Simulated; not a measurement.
# PPd3: one candidate structure, part 2 of 4

Where does PPd3 go from the start given, random cell with space group P6mm (No. 183)?

DFT PBE, scalar-relativistic, plane waves, PAW. The steps go on from the part before.

## (3) A loose first relaxation

input.yaml

```yaml
crystal:
  lattice:
    - [5.2299471654, 0.0, 0.0]
    - [-2.6149735827, 4.5292671057, 0.0]
    - [0.0, 0.0, 2.6719850134]
  atoms:
    - { symbol: P, position: [0.0, 0.0, 0.0] }
    - { symbol: Pd, position: [0.5, 0.0, 0.0] }
    - { symbol: Pd, position: [0.0, 0.5, 0.0] }
    - { symbol: Pd, position: [0.5, 0.5, 0.0] }
basis:
  ecutwfc: 420
kpoints:
  mp_grid: { grid: [6, 6, 6] }
hamiltonian:
  xc: pbe
scf:
  occupations: { method: gaussian, width: 0.1 }
  lower_state_search: "off"
output:
  forces: true
  stress: true
  eigenvalues: true
relax:
  adjacent_minimum: "off"
  f_tol: 0.04
  max_steps: 70
  cell: { stress_tol: 0.4 }
```

Launch:

```
> dft run input.yaml --threads 1 --pin off --max-ram 2560MiB --backend cpu --events-out ev --progress --plain --runs-dir out
```

Log:

```text
Warning: RAYON_NUM_THREADS=1 ignored (pool sized by the plan → 1); use --threads N
Engine: dft, x86_64-unknown-linux-gnu
Pseudopotentials: kind: paw
Pseudopotential: P, paw, valence charge 5, recommended cutoff 420 eV (normal), P.paw
Pseudopotential: Pd, paw, valence charge 18, recommended cutoff 420 eV (normal), Pd.paw
Functional definition: PBE
  parameter kappa = 0.804
  parameter beta = 0.06672455060314922
  exchange = pbe_x(kappa = kappa, mu = beta*pi^2/3)
  correlation = pbe_c(beta = beta)
Crystal: 4 atoms, lattice volume = 63.294 Å³
Basis set: ecut = 420 eV, 1251 PW (Γ), exchange–correlation on 72×72×36 points (8 copies of the dense FFT grid, shifted against one another)
Bands: 36, of which v1, the nominal top of the filled ones, is band 30 counted from 1 (29 counted from 0)
Symmetry: 24 space group operations
Space group: P6/mmm (ITA 191), of the structure as read, at distance tolerance 4.0e-5 Å
k-points: 28 of 216
Non-local potential: P, projectors of the file, l = 0: 2, l = 1: 2, l = 2: 2
Non-local potential: Pd, projectors of the file, l = 0: 2, l = 1: 2, l = 2: 2, l = 3: 1
PAW form: soft (Blöchl's): semilocal exchange-correlation on the pseudo side does not see the compensation charge
PAW one-centre angular grid: P, 110 points (default); XC on 64 Gauss nodes
PAW one-centre angular grid: Pd, 590 points (default); XC on 64 Gauss nodes
Initial density: superposition of atomic densities (neutral atoms: chi_scale 0, normalization atom), corrected by the library's trained network
Initial wavefunctions: pseudopotential atomic-orbital guess
Functional: x = pbe(κ = 0.804, μ = 0.2195149727645171), c = pbe(β = 0.06672455060314922)
SCF iter   1: F=—  HF=-21674.133954 eV  |F-HF|=—  |Δ(HF+E_count)|=         —  Δρ=1.28e-2  dr2=3.73e-2  ethr=1.77e-3  ⟨swp⟩=6.4  Hψ=4209  notcnv=0  defer=1
preconditioner: auto → Kerker (q_TF=auto, 2.697 Å⁻¹)  [metal: Δε(μ)=0.030 eV  Ē_g=7.725 eV  σ=0.100 eV  W_gap=0.17  n_scr=14 (ndim 8)  ℏωp=27.6 eV  f_vac=0.000  D(μ)=1.42/eV (n_scr^D=6)]
SCF iter   2: F=—  HF=-21674.124333 eV  |F-HF|=—  |Δ(HF+E_count)|=   9.62e-3  Δρ=6.35e-3  dr2=1.14e-2  ethr=6.32e-5  ⟨swp⟩=1.2  Hψ=1239  notcnv=0  defer=1
SCF iter   3: F=—  HF=-21674.119810 eV  |F-HF|=—  |Δ(HF+E_count)|=   4.52e-3  Δρ=7.86e-4  dr2=3.33e-4  ethr=1.93e-5  ⟨swp⟩=2.6  Hψ=1761  notcnv=0  defer=1
SCF iter   4: F=—  HF=-21674.119710 eV  |F-HF|=—  |Δ(HF+E_count)|=   1.00e-4  Δρ=1.70e-4  dr2=1.68e-5  ethr=5.64e-7  ⟨swp⟩=2.2  Hψ=1374  notcnv=0  defer=1
SCF iter   5: F=—  HF=-21674.119658 eV  |F-HF|=—  |Δ(HF+E_count)|=   5.19e-5  Δρ=4.16e-5  dr2=1.03e-6  ethr=2.84e-8  ⟨swp⟩=2.3  Hψ=1562  notcnv=0  defer=1
SCF iter   6: F=—  HF=-21674.119658 eV  |F-HF|=—  |Δ(HF+E_count)|=   1.01e-7  Δρ=1.22e-5  dr2=1.16e-7  ethr=1.69e-10  ⟨swp⟩=9.1  Hψ=4299  notcnv=0
SCF iter   7: F=-21674.119658 eV  HF=-21674.119658 eV  |F-HF|=7.94e-9  |Δ(HF+E_count)|=   7.72e-9  Δρ=3.61e-6  dr2=1.40e-8  ethr=1.69e-10  ⟨swp⟩=4.0  Hψ=3085  notcnv=0
SCF 1 converged in 7 iterations: F = -21674.119658 eV  dr2 = 1.40e-8
relax step   1: F+E_penalty+E_count = -21674.11965822 eV  Δ(F+E_penalty+E_count) = +0.000e0 eV  max|allowed force component| = 2.892e-29 eV/Å  Δτ_max = 0.0000 Å  P = +0.704 GPa  Ω = 63.294 Å³  (7 SCF iters, dr2 threshold 1.00e-7 eV, accepted)
Crystal: 4 atoms, lattice volume = 64.049 Å³
Basis set: ecut = 420 eV, 1263 PW (Γ), exchange–correlation on 72×72×36 points (8 copies of the dense FFT grid, shifted against one another)
Initial density: handed on by an earlier stage of this run
Initial wavefunctions: those handed on with the density
iter 1 solved again at ethr=4.13e-6 eV; its pass at ethr=3.10e-3 eV (dr2=2.43e-3 eV) is discarded
SCF iter   1: F=—  HF=-21674.128711 eV  |F-HF|=—  |Δ(HF+E_count)|=         —  Δρ=1.94e-3  dr2=2.99e-3  ethr=4.13e-6  ⟨swp⟩=2.0  Hψ=5291  notcnv=0
preconditioner: auto → none  [insulator: Δε(μ)=0.137 eV  Ē_g=7.673 eV  σ=0.100 eV  W_gap=0.58  n_scr=14 (ndim 8)  ℏωp=27.4 eV  f_vac=0.000  D(μ)=1.38/eV (n_scr^D=6)  ε∞_Penn≈13.8]
SCF iter   2: F=—  HF=-21674.128233 eV  |F-HF|=—  |Δ(HF+E_count)|=   4.78e-4  Δρ=7.13e-4  dr2=3.29e-4  ethr=4.13e-6  ⟨swp⟩=2.3  Hψ=1423  notcnv=0
SCF iter   3: F=—  HF=-21674.128117 eV  |F-HF|=—  |Δ(HF+E_count)|=   1.17e-4  Δρ=2.06e-4  dr2=2.41e-5  ethr=5.58e-7  ⟨swp⟩=2.0  Hψ=1350  notcnv=0
iter 4 did not close the SCF: its close was put off for the readings that it lacked (scf_convergence_deferred on its scf_iter line)
SCF iter   4: F=-21674.128116 eV  HF=-21674.128116 eV  |F-HF|=2.29e-7  |Δ(HF+E_count)|=   8.04e-7  Δρ=3.88e-5  dr2=2.94e-7  ethr=4.09e-8  ⟨swp⟩=2.0  Hψ=1359  notcnv=0
iter 5 did not close the SCF: its close was put off for the readings that it lacked (scf_convergence_deferred on its scf_iter line)
SCF iter   5: F=-21674.128116 eV  HF=-21674.128116 eV  |F-HF|=6.44e-9  |Δ(HF+E_count)|=   2.65e-7  Δρ=5.11e-6  dr2=5.74e-9  ethr=4.98e-10  ⟨swp⟩=2.1  Hψ=1560  notcnv=0
SCF iter   6: F=-21674.128116 eV  HF=-21674.128116 eV  |F-HF|=4.00e-11  |Δ(HF+E_count)|=   7.59e-9  Δρ=5.37e-7  dr2=4.84e-11  ethr=9.73e-12  ⟨swp⟩=2.7  Hψ=3122  notcnv=0
SCF 2 converged in 6 iterations: F = -21674.128116 eV  dr2 = 4.84e-11
relax step   2: F+E_penalty+E_count = -21674.12811638 eV  Δ(F+E_penalty+E_count) = -8.458e-3 eV  max|allowed force component| = 2.314e-29 eV/Å  Δτ_max = 0.0000 Å  P = -0.564 GPa  Ω = 64.049 Å³  energy of the carried Pulay correction = -2.057e-4 eV  (6 SCF iters, dr2 threshold 4.00e-7 eV, accepted)
Crystal: 4 atoms, lattice volume = 63.782 Å³
iter 1 solved again at ethr=4.99e-7 eV; its pass at ethr=3.10e-3 eV (dr2=2.94e-4 eV) is discarded
SCF iter   1: F=—  HF=-21674.128883 eV  |F-HF|=—  |Δ(HF+E_count)|=         —  Δρ=5.85e-4  dr2=3.69e-4  ethr=4.99e-7  ⟨swp⟩=2.2  Hψ=4353  notcnv=0
preconditioner: auto → none  [insulator: Δε(μ)=0.111 eV  Ē_g=7.686 eV  σ=0.100 eV  W_gap=0.51  n_scr=14 (ndim 8)  ℏωp=27.5 eV  f_vac=0.000  D(μ)=1.42/eV (n_scr^D=6)  ε∞_Penn≈13.8]
SCF iter   2: F=—  HF=-21674.128742 eV  |F-HF|=—  |Δ(HF+E_count)|=   1.41e-4  Δρ=1.96e-4  dr2=4.34e-5  ethr=4.99e-7  ⟨swp⟩=2.1  Hψ=1293  notcnv=0
SCF iter   3: F=—  HF=-21674.128733 eV  |F-HF|=—  |Δ(HF+E_count)|=   8.77e-6  Δρ=6.32e-5  dr2=3.25e-6  ethr=7.36e-8  ⟨swp⟩=1.9  Hψ=1194  notcnv=0
iter 4 did not close the SCF: its close was put off for the readings that it lacked (scf_convergence_deferred on its scf_iter line)
SCF iter   4: F=-21674.128733 eV  HF=-21674.128733 eV  |F-HF|=1.48e-8  |Δ(HF+E_count)|=   5.53e-7  Δρ=1.26e-5  dr2=3.34e-8  ethr=5.50e-9  ⟨swp⟩=2.0  Hψ=1407  notcnv=0
iter 5 did not close the SCF: its close was put off for the readings that it lacked (scf_convergence_deferred on its scf_iter line)
SCF iter   5: F=-21674.128733 eV  HF=-21674.128733 eV  |F-HF|=9.46e-10  |Δ(HF+E_count)|=   1.97e-8  Δρ=1.91e-6  dr2=6.80e-10  ethr=5.66e-11  ⟨swp⟩=2.2  Hψ=1659  notcnv=0
SCF iter   6: F=-21674.128733 eV  HF=-21674.128733 eV  |F-HF|=0.00e0  |Δ(HF+E_count)|=   1.08e-9  Δρ=1.95e-7  dr2=1.20e-11  ethr=1.15e-12  ⟨swp⟩=2.1  Hψ=3066  notcnv=0
SCF 3 converged in 6 iterations: F = -21674.128733 eV  dr2 = 1.20e-11
relax step   3: F+E_penalty+E_count = -21674.12873259 eV  Δ(F+E_penalty+E_count) = -6.162e-4 eV  max|allowed force component| = 3.287e-29 eV/Å  Δτ_max = 0.0000 Å  P = -0.001 GPa  Ω = 63.782 Å³  energy of the carried Pulay correction = -1.101e-4 eV  (6 SCF iters, dr2 threshold 4.00e-7 eV, accepted)
Basis set: ecut = 420 eV, 1251 PW (Γ), exchange–correlation on 72×72×40 points (8 copies of the dense FFT grid, shifted against one another)
Initial wavefunctions: pseudopotential atomic-orbital guess (no wavefunctions were taken with the density)
iter 1 solved again at ethr=6.69e-8 eV; its pass at ethr=3.10e-3 eV (dr2=3.94e-5 eV) is discarded
SCF iter   1: F=—  HF=-21674.128766 eV  |F-HF|=—  |Δ(HF+E_count)|=         —  Δρ=1.27e-4  dr2=2.40e-7  ethr=6.69e-8  ⟨swp⟩=3.4  Hψ=6758  notcnv=0
preconditioner: auto → none  [insulator: Δε(μ)=0.116 eV  Ē_g=7.690 eV  σ=0.100 eV  W_gap=0.52  n_scr=14 (ndim 8)  ℏωp=27.5 eV  f_vac=0.000  D(μ)=1.41/eV (n_scr^D=6)  ε∞_Penn≈13.8]
SCF iter   2: F=—  HF=-21674.128818 eV  |F-HF|=—  |Δ(HF+E_count)|=   5.28e-5  Δρ=6.35e-5  dr2=5.81e-8  ethr=4.07e-10  ⟨swp⟩=1.9  Hψ=1244  notcnv=0
iter 3 did not close the SCF: its close was put off for the readings that it lacked (scf_convergence_deferred on its scf_iter line)
SCF iter   3: F=-21674.128831 eV  HF=-21674.128831 eV  |F-HF|=3.57e-9  |Δ(HF+E_count)|=   1.22e-5  Δρ=1.49e-6  dr2=5.64e-10  ethr=9.85e-11  ⟨swp⟩=1.8  Hψ=1145  notcnv=0
iter 4 did not close the SCF: its close was put off for the readings that it lacked (scf_convergence_deferred on its scf_iter line)
SCF iter   4: F=-21674.128831 eV  HF=-21674.128831 eV  |F-HF|=1.16e-10  |Δ(HF+E_count)|=   3.75e-9  Δρ=3.39e-7  dr2=1.98e-11  ethr=1.00e-12  ⟨swp⟩=2.1  Hψ=1534  notcnv=0
iter 5 did not close the SCF: its close was put off for the readings that it lacked (scf_convergence_deferred on its scf_iter line)
SCF iter   5: F=-21674.128831 eV  HF=-21674.128831 eV  |F-HF|=3.64e-12  |Δ(HF+E_count)|=  1.24e-10  Δρ=7.13e-8  dr2=1.74e-12  ethr=1.00e-12  ⟨swp⟩=1.1  Hψ=1010  notcnv=0
iter 6 did not close the SCF: its close was put off for the readings that it lacked (scf_convergence_deferred on its scf_iter line)
SCF iter   6: F=-21674.128831 eV  HF=-21674.128831 eV  |F-HF|=3.64e-12  |Δ(HF+E_count)|=    0.00e0  Δρ=1.22e-8  dr2=5.20e-14  ethr=1.00e-12  ⟨swp⟩=1.2  Hψ=1014  notcnv=0
SCF iter   7: F=-21674.128831 eV  HF=-21674.128831 eV  |F-HF|=3.64e-12  |Δ(HF+E_count)|=  3.64e-12  Δρ=1.64e-9  dr2=1.11e-15  ethr=1.00e-12  ⟨swp⟩=2.7  Hψ=2572  notcnv=0
SCF 4 converged in 7 iterations: F = -21674.128831 eV  dr2 = 1.11e-15
relax step   4: F+E_penalty+E_count = -21674.12883053 eV  Δ(F+E_penalty+E_count) = -9.794e-5 eV  max|allowed force component| = 2.261e-29 eV/Å  Δτ_max = 0.0000 Å  P = -0.003 GPa  Ω = 63.782 Å³  stress off target by 4.75e-2 GPa  SCF on the basis re-selected at this cell (its energy is not comparable with the rows above)  (7 SCF iters)
basis re-selected at this cell: Δ(F+E_penalty+E_count) = -9.794e-5 eV, ΔP = -0.001 GPa vs the last step (what re-selecting the basis moved, of the pressure what is left beyond the Pulay correction that the steps carried, after the strain that the cell walked since its last selection, with what the two solves' SCF thresholds leave and, on support functions, any second-order correction that the steps lacked; it is no measure of the basis error at this ecutwfc). The dense FFT grid was sized anew with the basis: this SCF ran on 36×36×20 points, the steps before it on 36×36×18, so part of this shift can come from that change (see relax.cell in the input reference). This SCF's stress stands 4.75e-2 GPa from its target on what of the cell is left free (relax.cell.stress_tol is 4.00e-1 GPa) and its largest allowed force component is 2.26e-29 eV/Å (relax.f_tol is 4.00e-2 eV/Å): within both
SCF converged after 7 iterations
Free energy (F): -21674.128831 eV
Harris-Foulkes:  -21674.128831 eV  (|F-HF|=3.64e-12)
Internal energy: -21674.121756 eV  (E = F + TS)
E sigma→0 (E₀):  -21674.125293 eV
Entropy (-TS):   -0.007075 eV (-1.769 meV/atom)
Fermi energy:    15.910806 eV
--- Per-component energies (eV) ---
  E_band       = -577.462135
  E_kinetic    = 1612.074433
  E_local      = -6955.723705  (includes V_loc(G=0)·N_el)
  E_nonlocal   = 684.799330
  E_hartree    = 2887.122183
  E_xc         = -567.012172
  E_vxc        = -695.086072  (∫ρ·V_xc dr)
  E_paw        = -11821.029944  (= ΣΔE_a)
  E_vpaw       = -997.771079  (= ΣTr[D̂ρ^β])
  E_aug_tail   = 0.000591  (compensation charges beyond the density's cutoff)
  E_ewald      = -7514.352471
  E_smearing   = -0.007075  (= −TS)
  E_closure    = 0.000000  (closes the sum)
  Σ components = -21674.128831   (vs F -21674.128831, Δ=0.00e0)
--- Forces (eV/Å), atoms counted from 1 ---
  atom   1  P      0.00000000    -0.00000000     0.00000000
  atom   2  Pd    -0.00000000    -0.00000000    -0.00000000
  atom   3  Pd     0.00000000     0.00000000     0.00000000
  atom   4  Pd     0.00000000     0.00000000    -0.00000000
  max |Σ_I F_I| component: 1.84e-29 eV/Å
--- Stress (GPa, compression-positive) ---
        0.019628       0.000000       0.000000
        0.000000       0.019628       0.000000
        0.000000       0.000000      -0.047523
  P = ⅓ Tr σ = -0.0028 GPa (-0.028 kbar)
--- Band table (eV; the first three rows and the last of 28) ---
  k-point 0: bands = ["-68.3128", "-68.2562", "-68.2562", "-34.4021", "-34.2824", "-34.2824", "-34.0410", "-33.9053", "-33.9053", "-33.6811", "-33.6311", "-33.6311", "3.6738", "9.9752", "11.1345", "11.1345", "11.3482", "12.3372", "12.3372", "12.4350", "12.4350", "13.5808", "14.1275", "14.1275", "14.1553", "14.1553", "15.1233", "15.3047", "15.6357", "15.6357", "16.2814", "17.1804", "20.7423", "21.5588", "21.5588", "25.8166"]
  k-point 1: bands = ["-68.3072", "-68.2507", "-68.2507", "-34.3947", "-34.2758", "-34.2758", "-34.0358", "-33.9003", "-33.9003", "-33.7472", "-33.6939", "-33.6939", "4.1315", "10.2197", "11.2551", "11.2551", "11.9362", "12.2834", "12.2834", "12.5745", "13.2382", "13.2382", "14.0956", "14.0956", "14.2023", "14.2023", "14.9557", "15.2633", "15.3406", "15.3406", "16.2996", "18.0073", "18.5479", "21.6690", "21.6690", "26.4375"]
  k-point 2: bands = ["-68.2959", "-68.2398", "-68.2398", "-34.3799", "-34.2627", "-34.2627", "-34.0253", "-33.8905", "-33.8905", "-33.8780", "-33.8183", "-33.8183", "5.3481", "10.6266", "11.3322", "11.4988", "11.4988", "11.9201", "11.9201", "12.3191", "14.2377", "14.2377", "14.3257", "14.4291", "14.4291", "14.8123", "14.8123", "15.3267", "15.3288", "15.3288", "16.3364", "16.3658", "20.7301", "22.0453", "22.0453", "24.4582"]
  k-point 27: bands = ["-68.2624", "-68.2624", "-68.2344", "-34.2064", "-34.2020", "-34.2020", "-34.0680", "-34.0680", "-33.9373", "-33.9113", "-33.9113", "-33.8799", "7.1353", "10.1091", "11.3037", "11.3037", "11.9133", "11.9133", "12.2868", "12.6117", "12.6117", "12.9566", "12.9566", "14.0906", "14.2743", "14.4757", "14.4757", "14.9810", "16.1274", "18.0661", "18.0661", "18.9007", "18.9007", "22.3141", "22.3141", "23.8531"]
--- Relaxed structure (3 steps of the walk, 3 accepted, 1 SCFs on fresh bases) ---
  F+E_penalty+E_count = -21674.12883053 eV   max|allowed force component| = 2.261e-29 eV/Å   (the final SCF, on the basis selected at the relaxed cell)
  cell:  # Å, volume = 63.7817 Å³
    - [5.21618849743179, 4.212437327800493e-34, -1.006924540888056e-18]
    - [-2.608094248715895, 4.51735174970411, 5.034622704440274e-19]
    - [-5.144387118617993e-19, -2.582565915973438e-34, 2.7068162419324775]
  atoms:
    - { symbol: P, position: [4.5517376744034005e-36, 6.644045201755335e-37, 2.897817305224548e-70] }
    - { symbol: Pd, position: [0.5, -2.8790862540939655e-36, 2.407412430484045e-35] }
    - { symbol: Pd, position: [-2.7755575615628914e-17, 0.49999999999999994, -1.2037062152420224e-35] }
    - { symbol: Pd, position: [0.5, 0.49999999999999994, 1.2037062152420224e-35] }
```

It took 24 s on 1 thread of Intel Xeon Platinum 8259CL at 2.50GHz (Skylake/Cascade Lake), shared host; peak memory 0.42 GiB.

The steps of the relaxation:

| step | E - E(step 1) (eV/cell) | largest force component (eV/Å) | pressure (GPa) | volume (Å³) |
| --- | --- | --- | --- | --- |
| 1 | 0.0000 | 0.0000 | 0.70 | 63.29 |
| 2 | -0.0085 | 0.0000 | -0.56 | 64.05 |
| 3 | -0.0091 | 0.0000 | 0.00 | 63.78 |
| 4 | -0.0092 | 0.0000 | 0.00 | 63.78 |

Step 1 is the start. Step 4 repeats the geometry before it on a plane-wave basis chosen anew for that cell, so its energy need not be comparable with the rows above.

|  | before | after | change |
| --- | --- | --- | --- |
| a (Å) | 5.230 | 5.216 | -0.3 % |
| b (Å) | 5.230 | 5.216 | -0.3 % |
| c (Å) | 2.672 | 2.707 | +1.3 % |
| volume (Å³/atom) | 15.82 | 15.95 | +0.8 % |
| shortest distance (Å) | 2.615 | 2.608 | -0.3 % |
| space group (0.01 Å) | P6/mmm | P6/mmm | same |

The run keeps the 24 symmetry operations of the start, so it could not have lowered the symmetry.

(Continued in part 3 of 4.)
